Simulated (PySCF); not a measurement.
# Ag₂H₂: relaxation and vibrations of the singlet

The runs use PySCF 2.14.0; PBE0, basis Ag def2-TZVP with ECP28, H def2-TZVP, scalar-relativistic core potentials, no spin–orbit coupling, density fitting.

## Step 1: Where the work starts

4 atoms, charge 0, spin multiplicity 1.

Bond lengths: Ag1–Ag2 2.560 Å, Ag1–H3 1.600 Å, Ag2–H4 1.600 Å. Angles: Ag2–Ag1–H3 180.0°, Ag1–Ag2–H4 180.0°.

```xyz
4
charge 0 multiplicity 1
Ag    0.0000    0.0000    1.2800
Ag    0.0000    0.0000   -1.2800
H     0.0000    0.0000    2.8800
H     0.0000    0.0000   -2.8800
```

## Step 2: The SCF at the typed geometry

The steps below are one call of a driver around PySCF. For each, scf.py gives the equivalent set-up of the SCF; relaxations use the driver's own optimiser. After this first run the driver tries any further starts and a stability analysis.

File scf.py:

```python
from pyscf import gto, scf, dft
mol = gto.M(atom='''
Ag     0.000000     0.000000     1.280000
Ag     0.000000     0.000000    -1.280000
H      0.000000     0.000000     2.880000
H      0.000000     0.000000    -2.880000''',
    basis={'Ag': 'def2-TZVP', 'H': 'def2-TZVP'},
    ecp={'Ag': 'def2-TZVP'},
    charge=0, spin=0)
mf = dft.RKS(mol, xc='PBE0')
mf.grids.atom_grid = (50, 194)
aux = {'Ag': 'def2-universal-JKFIT', 'H': 'def2-universal-JKFIT'}
mf = mf.density_fit(auxbasis=aux)
mf.conv_tol = 1e-08
mf.diis_space = 10
mf.max_cycle = 60
mf.init_guess = 'minao'
mf.verbose = 4
mf.kernel()
```

Started as:

```bash
$ OMP_NUM_THREADS=2 python axn.py task.json out
```

What wall time should one allow on 2 threads of Arm Neoverse V1, shared host?

About 8.3 s.
